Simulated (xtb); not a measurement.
**GFN2-xTB run of CH6ClSbSi (SMILES [CH3][SbH][SiH2]Cl)**

Aim: a geometry optimisation of CH6ClSbSi. 

Program for the calculation: xtb 6.7.1 later snapshot.

## 1. The structure to begin with

CH6ClSbSi has 10 atoms, charge 0, and is taken as a singlet. SMILES: `[CH3][SbH][SiH2]Cl`. All atoms were displaced at random from a relaxed shape. The run starts from this shape.

Bond lengths: C1–Sb2 2.188 Å, Sb2–Si3 2.258 Å, Si3–Cl4 2.152 Å, C1–H5 1.158 Å, C1–H6 0.997 Å, C1–H7 1.224 Å, Sb2–H8 1.652 Å, Si3–H9 1.633 Å, Si3–H10 1.693 Å. Some angles: C1–Sb2–Si3 97.0°, Sb2–Si3–Cl4 116.8°, C1–Sb2–H8 99.9°, Si3–Sb2–H8 99.2°, Sb2–C1–H5 99.1°, Sb2–C1–H6 106.8°, Sb2–C1–H7 104.9°, Sb2–Si3–H9 129.1°, Sb2–Si3–H10 119.7°, Cl4–Si3–H9 96.8°.

## 2. A structure relaxation at GFN2-xTB

Contents of coord:

```
$coord
     -3.041098457838      1.137785202376     -1.117848591761  c
     -0.630998450274     -2.218047141518     -0.966746090836  sb
      2.685244131309     -0.390681979005      1.001913894015  si
      5.305481683932      1.655967003010     -1.339135520955  cl
     -2.084670271642      2.176851112001     -2.789160170903  h
     -2.995215907532      1.917505098658      0.596284181364  h
     -4.923700314974      0.464135633469     -2.281674220134  h
     -1.912667399779     -3.687724943162      1.471718705859  h
      2.692803035808      1.583930643139      3.372707598187  h
      5.151922539045     -2.190400448315      1.959305840534  h
$end
```

Command:

```bash
xtb coord -c 0 -u 0 --gfn 2 -o normal | tee xtb.out
```

What it wrote:

```text
* xtb version 6.7.1
[...]
          :  # basis functions                  40          :
[...]
          :  # electrons                        26          :
[...]
          :  Hamiltonian                  GFN2-xTB          :
[...]
          :  net charge                          0          :
          :  unpaired electrons                  0          :
[...]
   *** convergence criteria satisfied after 16 iterations ***
[...]
   *** GEOMETRY OPTIMIZATION CONVERGED AFTER 18 ITERATIONS ***
[...]
   *** convergence criteria satisfied after 3 iterations ***
[...]
         ::                     SUMMARY                     ::
         :::::::::::::::::::::::::::::::::::::::::::::::::::::
         :: total energy             -13.721770443550 Eh    ::
         :: gradient norm              0.000841942238 Eh/a0 ::
         :: HOMO-LUMO gap              3.843852542354 eV    ::
         ::.................................................::
         :: SCC energy               -13.810206093218 Eh    ::
         :: -> isotropic ES            0.025032743870 Eh    ::
         :: -> anisotropic ES          0.000725496735 Eh    ::
         :: -> anisotropic XC          0.002666486319 Eh    ::
         :: -> dispersion             -0.007783777441 Eh    ::
         :: repulsion energy           0.088435649667 Eh    ::
         :: add. restraining           0.000000000000 Eh    ::
         :: total charge               0.000000000000 e     ::
         :::::::::::::::::::::::::::::::::::::::::::::::::::::
[...]
        13        2.0000           -0.3620950              -9.8531 (HOMO)
        14                         -0.2208360              -6.0093 (LUMO)
[...]
     #   Z          covCN         q      C6AA      α(0)
     1   6          3.666    -0.166    24.017     7.028
     2  51          2.765     0.169   371.685    36.711
     3  14          3.565     0.439   100.220    19.264
     4  17          0.814    -0.290   108.311    15.921
     5   1          0.926     0.026     2.637     2.539
     6   1          0.926     0.036     2.503     2.474
     7   1          0.926     0.028     2.608     2.525
     8   1          0.938    -0.111     5.955     3.815
     9   1          0.918    -0.053     4.167     3.192
    10   1          0.919    -0.080     4.901     3.462
[...]
     #   Z sym  total        # sym  WBO       # sym  WBO       # sym  WBO
 ---------------------------------------------------------------------------
     1   6      3.980 --     7      0.989     5      0.988     2      0.983
                             6      0.980
     2  51      2.963 --     1      0.983     8      0.940     3      0.874
     3  14      3.744 --     4      1.070    10      0.882     2      0.874
                             9      0.871
     4  17      1.160 --     3      1.070
     5   1      0.999 --     1      0.988
     6   1      0.999 --     1      0.980
     7   1      0.999 --     1      0.989
     8   1      0.988 --     2      0.940
     9   1      0.997 --     3      0.871
    10   1      0.993 --     3      0.882
 ---------------------------------------------------------------------------
[...]
molecular dipole:
                 x           y           z       tot (Debye)
 q only:       -0.332      -0.581       0.330
   full:       -0.417      -0.216       0.150       1.254
molecular quadrupole (traceless):
[...]
          | TOTAL ENERGY              -13.721770443550 Eh   |
          | GRADIENT NORM               0.000841942238 Eh/α |
          | HOMO-LUMO GAP               3.843852542354 eV   |
           -------------------------------------------------
[...]
```

Standard error:

```text
normal termination of xtb
```

Wall time 0.11 s (1 thread of Arm Neoverse V2, shared host).

Step by step:

```csv
step,energy from the first frame kept (eV)
0,0.0000
1,-1.7197
2,-2.0156
3,-2.0542
4,-2.1042
5,-2.1092
6,-2.1214
7,-2.1218
8,-2.1262
9,-2.1259
10,-2.1268
11,-2.1264
12,-2.1271
13,-2.1268
14,-2.1272
15,-2.1271
16,-2.1273
17,-2.1273
```

After the run. Bond lengths: C1–Sb2 2.163 Å, Sb2–Si3 2.548 Å, Si3–Cl4 2.030 Å, C1–H5 1.085 Å, C1–H6 1.084 Å, C1–H7 1.084 Å, Sb2–H8 1.707 Å, Si3–H9 1.464 Å, Si3–H10 1.460 Å. Some angles: C1–Sb2–Si3 93.2°, Sb2–Si3–Cl4 104.4°, C1–Sb2–H8 92.3°, Si3–Sb2–H8 90.0°, Sb2–C1–H5 109.1°, Sb2–C1–H6 110.8°, Sb2–C1–H7 109.9°, Sb2–Si3–H9 119.5°, Sb2–Si3–H10 113.2°, Cl4–Si3–H9 105.5°.

## 3. Outcome

At GFN2-xTB:

| quantity | value |
| --- | --- |
| total energy at the end | -13.72177 Eh |
| dipole moment | 1.25 D |
| HOMO energy | -9.85 eV |
| LUMO energy | -6.01 eV |
| HOMO–LUMO gap | 3.84 eV |
| dispersion energy | -20.44 kJ/mol |
| mean polarisability (D4 model) | 96.9 bohr³ |

**Reading.** At the final geometry: Bond lengths: C1–Sb2 2.163 Å, Sb2–Si3 2.548 Å, Si3–Cl4 2.030 Å, C1–H5 1.085 Å, C1–H6 1.084 Å, C1–H7 1.084 Å, Sb2–H8 1.707 Å, Si3–H9 1.464 Å, Si3–H10 1.460 Å. Some angles: C1–Sb2–Si3 93.2°, Sb2–Si3–Cl4 104.4°, C1–Sb2–H8 92.3°, Si3–Sb2–H8 90.0°, Sb2–C1–H5 109.1°, Sb2–C1–H6 110.8°, Sb2–C1–H7 109.9°, Sb2–Si3–H9 119.5°, Sb2–Si3–H10 113.2°, Cl4–Si3–H9 105.5°. The optimisation took 18 steps and changed the energy by -2.127 eV.
